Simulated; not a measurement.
# FGeH3: molecular dynamics, part 2 of 2

Aim: follow the molecule's vibrations and see whether its bonds hold. The start is relaxed first. Runs: 250 steps of 0.25 fs at constant energy, with velocities drawn for 200 K; 250 steps of 1 fs under a Langevin thermostat at 400 K. SMILES of the start: [F][GeH3].

RKS B3LYP-D4/def2-TZVP. Earlier steps stand in the parts before.

## (7) Positions and forces

Positions (Å) and forces (eV/Å):

```xyz
5
time_fs=7.8 T=139 dE=0.0238
Ge    0.003    0.001   -0.069   -0.466   -0.076   -0.025
F    -0.003   -0.003    1.679    0.082    0.090    0.230
H     1.480    0.026   -0.483   -0.067   -0.087   -0.071
H    -0.782    1.256   -0.499    0.153   -0.012    0.001
H    -0.819   -1.265   -0.411    0.299    0.085   -0.135
5
time_fs=15.5 T=170 dE=0.0118
Ge    0.002    0.001   -0.069   -0.266   -0.050   -0.042
F    -0.003   -0.004    1.679    0.091    0.105    0.196
H     1.471    0.010   -0.510   -0.011   -0.044   -0.012
H    -0.765    1.256   -0.510    0.071    0.042    0.010
H    -0.786   -1.268   -0.416    0.115   -0.053   -0.151
5
time_fs=23.5 T=165 dE=0.0138
Ge    0.000    0.001   -0.068    0.038   -0.275   -0.283
F    -0.001   -0.001    1.686    0.018    0.027   -0.080
H     1.467   -0.030   -0.544   -0.059    0.077    0.145
H    -0.716    1.291   -0.518   -0.001   -0.149    0.088
H    -0.699   -1.315   -0.510    0.003    0.320    0.130
5
time_fs=31.2 T=153 dE=0.0183
Ge   -0.002    0.000   -0.070    0.377    0.006    0.026
F     0.002    0.003    1.690   -0.056   -0.060   -0.203
H     1.468   -0.029   -0.514    0.065    0.090    0.080
H    -0.694    1.294   -0.497   -0.131    0.019    0.001
H    -0.663   -1.287   -0.560   -0.254   -0.056    0.096
5
time_fs=39.0 T=171 dE=0.0112
Ge   -0.001   -0.002   -0.071   -0.018    0.079    0.042
F     0.003    0.004    1.688   -0.095   -0.107   -0.119
H     1.494    0.017   -0.441   -0.123   -0.043   -0.076
H    -0.734    1.297   -0.471    0.071   -0.148   -0.009
H    -0.748   -1.272   -0.557    0.165    0.219    0.162
5
time_fs=47.0 T=143 dE=0.0222
Ge    0.001   -0.002   -0.071   -0.086    0.316    0.311
F     0.002    0.003    1.683   -0.056   -0.068    0.092
H     1.486    0.041   -0.417    0.063   -0.106   -0.206
H    -0.759    1.265   -0.464    0.022    0.148   -0.101
H    -0.793   -1.227   -0.498    0.057   -0.290   -0.097
5
time_fs=54.8 T=174 dE=0.0102
Ge    0.002    0.000   -0.069   -0.286   -0.126   -0.215
F    -0.001   -0.001    1.681    0.033    0.031    0.114
H     1.484    0.009   -0.496   -0.161   -0.041    0.015
H    -0.757    1.279   -0.501    0.142   -0.157    0.051
H    -0.781   -1.286   -0.470    0.273    0.293    0.034
5
time_fs=62.5 T=155 dE=0.0175
Ge    0.001    0.002   -0.068    0.118   -0.185   -0.163
F    -0.004   -0.003    1.682    0.091    0.101    0.064
H     1.446   -0.041   -0.575    0.137    0.091    0.141
H    -0.714    1.269   -0.527   -0.120    0.107    0.030
H    -0.695   -1.296   -0.457   -0.226   -0.115   -0.073
```

Reading of run 1. The temperature starts at 200 K and averages 104 K in the second half, where it ranges from 25 to 187 K. About half is expected from a start at a minimum: kinetic energy passes into potential energy until both shares match. The total energy strays from its start by at most 0.03 meV/atom, 0.4 % of the mean kinetic energy, so a step of 0.25 fs is short enough over this time. No bond forms or breaks.

## (8) Run 2

250 steps of 1 fs under a Langevin thermostat at 400 K, from the relaxed start.

Contents of input.yaml:

```yaml
crystal:
  periodic: [false, false, false]
  atoms:
    - { symbol: Ge, position_ang: [0.000301, 0.0, -0.069375] }
    - { symbol: F, position_ang: [0.000124, 0.0, 1.684429] }
    - { symbol: H, position_ang: [1.474782, 0.0, -0.494371] }
    - { symbol: H, position_ang: [-0.736803, 1.276922, -0.494641] }
    - { symbol: H, position_ang: [-0.736803, -1.276922, -0.494641] }
basis:
  gaussian: { orbitals: def2-TZVP }
hamiltonian:
  xc: b3lyp
  dispersion: d4
md:
  timestep: 1.0
  n_steps: 250
  ensemble: nvt_langevin
  temperature: 400.0
  initial_velocities: maxwell_boltzmann
  seed: 685887
  friction: 0.005
```

Started as:

```console
$ dft run input.yaml --threads 2 --pin off --max-ram 3072MiB --backend cpu --events-out ev --progress --plain --runs-dir out
```

The log of the run, shortened:

```text
Warning: RAYON_NUM_THREADS=2 ignored (pool sized by the plan → 2); use --threads N
[...]
Functional definition: B3LYP
[...]
677 factors; their error is unknown
[...]
mean field -59287.30509619 eV, -2178.7682759062 hartree, gradient 3.4e-5 eV, S^2 0.000000; 0 other end points of the search recorded, 0 dependent functions left out
[...]
reference -59287.30530121 eV, -2178.7682834407 hartree; 22, 22 occupied and 75, 75 virtual orbitals, 677 factors
md step     0: t =     0.00 fs  T =   320.0 K  F+E_penalty+E_count = -59287.38448092 eV  E_kin = 0.206816 eV  (25 SCF iters)
[...]
md step    18: t =    18.00 fs  T =   268.6 K  F+E_penalty+E_count = -59287.33232534 eV  E_kin = 0.173576 eV  (23 SCF iters, 3 dispersion substeps)
[...]
md step    36: t =    36.00 fs  T =   238.3 K  F+E_penalty+E_count = -59287.29112912 eV  E_kin = 0.154030 eV  (23 SCF iters, 3 dispersion substeps)
[...]
md step    54: t =    54.00 fs  T =   309.3 K  F+E_penalty+E_count = -59287.35277873 eV  E_kin = 0.199894 eV  (27 SCF iters, 3 dispersion substeps)
[...]
md step    72: t =    72.00 fs  T =   205.5 K  F+E_penalty+E_count = -59287.33459679 eV  E_kin = 0.132843 eV  (27 SCF iters, 3 dispersion substeps)
md step    73: t =    73.00 fs  T =   193.0 K  F+E_penalty+E_count = -59287.33596069 eV  E_kin = 0.124746 eV  (27 SCF iters, 3 dispersion substeps)
md step    74: t =    74.00 fs  T =   238.4 K  F+E_penalty+E_count = -59287.34360135 eV  E_kin = 0.154064 eV  (27 SCF iters, 3 dispersion substeps)
```

## (9) The output, continued: dynamics from the start

The log, continued, shortened:

```text
md step    75: t =    75.00 fs  T =   263.3 K  F+E_penalty+E_count = -59287.35486129 eV  E_kin = 0.170158 eV  (26 SCF iters, 3 dispersion substeps)
[...]
md step    99: t =    99.00 fs  T =   250.0 K  F+E_penalty+E_count = -59287.27743886 eV  E_kin = 0.161598 eV  (26 SCF iters, 3 dispersion substeps)
[...]
md step   123: t =   123.00 fs  T =   242.6 K  F+E_penalty+E_count = -59287.27401992 eV  E_kin = 0.156819 eV  (27 SCF iters, 3 dispersion substeps)
[...]
md step   147: t =   147.00 fs  T =   373.5 K  F+E_penalty+E_count = -59287.30837804 eV  E_kin = 0.241371 eV  (27 SCF iters, 3 dispersion substeps)
[...]
md step   170: t =   170.00 fs  T =   377.0 K  F+E_penalty+E_count = -59287.33695167 eV  E_kin = 0.243645 eV  (27 SCF iters, 3 dispersion substeps)
md step   171: t =   171.00 fs  T =   389.5 K  F+E_penalty+E_count = -59287.32142018 eV  E_kin = 0.251745 eV  (27 SCF iters, 3 dispersion substeps)
```

## (10) The log goes on: dynamics from the start

Output, continued, shortened:

```text
md step   172: t =   172.00 fs  T =   366.9 K  F+E_penalty+E_count = -59287.30826617 eV  E_kin = 0.237125 eV  (27 SCF iters, 3 dispersion substeps)
[...]
md step   191: t =   191.00 fs  T =   314.3 K  F+E_penalty+E_count = -59287.24251227 eV  E_kin = 0.203104 eV  (26 SCF iters, 3 dispersion substeps)
[...]
md step   210: t =   210.00 fs  T =   256.7 K  F+E_penalty+E_count = -59287.19291841 eV  E_kin = 0.165884 eV  (27 SCF iters, 3 dispersion substeps)
[...]
md step   229: t =   229.00 fs  T =   389.1 K  F+E_penalty+E_count = -59287.31637995 eV  E_kin = 0.251489 eV  (26 SCF iters, 3 dispersion substeps)
[...]
md step   248: t =   248.00 fs  T =   376.7 K  F+E_penalty+E_count = -59287.29822529 eV  E_kin = 0.243475 eV  (27 SCF iters, 3 dispersion substeps)
md step   249: t =   249.00 fs  T =   358.4 K  F+E_penalty+E_count = -59287.28615050 eV  E_kin = 0.231608 eV  (27 SCF iters, 3 dispersion substeps)
[...]
md step   250: t =   250.00 fs  T =   357.9 K  F+E_penalty+E_count = -59287.29056593 eV  E_kin = 0.231321 eV  (23 SCF iters, 3 dispersion substeps)
Total energy: -59287.29077230 eV, -2178.7677495128 hartree
Atom 0 at     0.141596     0.310001    -0.068694 Å, force     0.749466     0.966014    -0.126676 eV/Å
Atom 1 at    -0.703039     0.287236     1.463736 Å, force     0.095032     0.006848     0.063615 eV/Å
Atom 2 at     1.714183     0.241932     0.190360 Å, force    -0.895390     0.294451     0.004406 eV/Å
Atom 3 at    -0.389905     1.599392    -0.823730 Å, force     0.404761    -0.577047     0.431704 eV/Å
Atom 4 at    -0.233978    -0.940551    -0.791521 Å, force    -0.353870    -0.690266    -0.373050 eV/Å
Dipole moment:     0.204143     0.006993    -0.377002 e Å
```

It took 4.9 min on 2 threads of Arm Neoverse V1, shared host; peak memory 0.18 GiB.

## (11) The trajectory

One step in 18; energies are changes from step 0:

```csv
time (fs),T (K),potential energy change (meV/atom)
0.0,320,0.0
18.0,269,10.4
36.0,238,18.7
54.0,309,6.3
72.0,206,10.0
90.0,172,20.1
108.0,264,14.6
126.0,258,20.2
144.0,235,32.7
162.0,249,30.6
180.0,224,40.5
198.0,397,23.9
216.0,192,36.8
234.0,174,39.3
250.0,358,18.8
```

time (fs), T (K) and a bar:
```
      0.0        320 ######################
     11.0         87 ###
     22.0        288 ####################
     33.0        189 ###########
     43.0        169 ##########
     54.0        309 #####################
     65.0         55 
     76.0        260 #################
     87.0        105 ####
     98.0        241 ################
    109.0        284 ###################
    120.0        165 #########
    130.0        319 ######################
    141.0        156 #########
    152.0        411 ##############################
    163.0        250 ################
    174.0        362 ##########################
    185.0        256 #################
    196.0        321 ######################
    207.0        339 ########################
    217.0        189 ###########
    228.0        355 #########################
    239.0        195 ############
    250.0        358 ##########################
```

Maxima of the velocity power spectrum (cm⁻¹, relative height; resolution about 270 cm⁻¹): 670 (84), 870 (100), 2170 (64).

## (12) Snapshots as a file

Positions (Å) and forces (eV/Å):

```xyz
5
time_fs=31.0 T=184 dE=0.1003
Ge    0.032   -0.018   -0.096    0.570   -1.015    1.214
F    -0.099    0.054    1.710    0.018    0.032   -1.416
H     1.472   -0.527   -0.389   -0.172    0.379    0.142
H    -0.324    1.317   -0.672   -0.083    0.645   -0.067
H    -0.887   -1.126   -0.603   -0.334   -0.041    0.126
5
time_fs=62.0 T=125 dE=0.1043
Ge    0.096   -0.013   -0.106    0.480   -0.407   -2.180
F    -0.146    0.112    1.564   -0.161    0.102    1.726
H     1.440   -0.701   -0.438    0.084    0.236    0.319
H    -0.004    1.390   -0.707    0.018    0.132    0.077
H    -0.949   -0.953   -0.691   -0.422   -0.063    0.058
5
time_fs=94.0 T=280 dE=0.0700
Ge    0.107    0.006   -0.165    0.962   -0.171    1.269
F    -0.214    0.160    1.606    0.170   -0.036   -1.203
H     1.549   -0.666   -0.249   -0.764    0.444    0.018
H     0.061    1.423   -0.755   -0.016   -0.054    0.062
H    -0.952   -0.930   -0.698   -0.352   -0.183   -0.145
5
time_fs=125.0 T=249 dE=0.1064
Ge    0.110    0.023   -0.168    0.915    0.770    0.641
F    -0.306    0.154    1.536    0.117   -0.227    0.085
H     1.635   -0.404   -0.237   -0.889   -0.085   -0.047
H    -0.028    1.484   -0.592    0.036    0.132   -0.307
H    -0.993   -0.820   -0.734   -0.178   -0.590   -0.372
5
time_fs=156.0 T=269 dE=0.1527
Ge    0.105    0.074   -0.122    1.361    0.209   -0.575
F    -0.390    0.207    1.515   -0.393    0.331    1.095
H     1.661   -0.265    0.044   -1.007   -0.003   -0.379
H    -0.117    1.389   -0.885    0.119    0.200    0.173
H    -0.893   -0.893   -0.689   -0.079   -0.737   -0.314
5
time_fs=188.0 T=239 dE=0.1740
Ge    0.117    0.141   -0.155   -0.002    0.865    1.799
F    -0.584    0.340    1.540    0.825   -0.231   -1.609
H     1.683   -0.137    0.008   -0.995    0.327   -0.103
H    -0.343    1.457   -0.861    0.424   -0.332    0.177
H    -0.627   -1.028   -0.719   -0.252   -0.628   -0.264
5
time_fs=219.0 T=251 dE=0.1455
Ge    0.125    0.228   -0.119    1.714    0.341   -0.424
F    -0.635    0.279    1.422   -0.492    0.072    0.773
H     1.680    0.000    0.174   -0.754    0.564   -0.114
H    -0.269    1.547   -0.862    0.165   -0.494    0.223
H    -0.228   -1.075   -0.768   -0.632   -0.482   -0.457
5
time_fs=250.0 T=358 dE=0.0939
Ge    0.142    0.310   -0.069    0.750    0.966   -0.127
F    -0.703    0.287    1.464    0.095    0.007    0.064
H     1.714    0.242    0.190   -0.895    0.294    0.004
H    -0.390    1.599   -0.824    0.405   -0.577    0.432
H    -0.234   -0.941   -0.791   -0.354   -0.690   -0.373
```

Reading of run 2. Against a set 400 K the second half averages 289 K with a spread of 73 K; 27 meV/atom has gone into potential energy, and a thermostat that acts over some 200 fs has not made it up in 250 fs. The bonds all hold.

## (13) What came out

The summary covers parts 1 to 2.

| quantity | value |
| --- | --- |
| relaxation of the start | 3 moves, 0.103 eV lower |
| run 1: length | 250 steps of 0.25 fs |
| run 1: temperature, first and last step | 200 and 155 K |
| run 1: temperature, second half | mean 104 K, from 25 to 187 K |
| run 1: potential energy, second half | +7 meV/atom from this run's first step |
| run 1: largest change of the total energy | 0.03 meV/atom |
| run 1: bonds formed or broken | 0 |
| run 2: length | 250 steps of 1 fs |
| run 2: temperature, first and last step | 320 and 358 K |
| run 2: temperature, second half | mean 289 K, from 152 to 428 K |
| run 2: potential energy, second half | +27 meV/atom from this run's first step |
| run 2: bonds formed or broken | 0 |

In words: Mean temperatures of the second halves: 104 K, 289 K. No bond formed or broke in any run. Averages from a run of 250 fs with 5 atoms are rough. The nuclei move classically, without zero-point motion, which matters most for hydrogen.
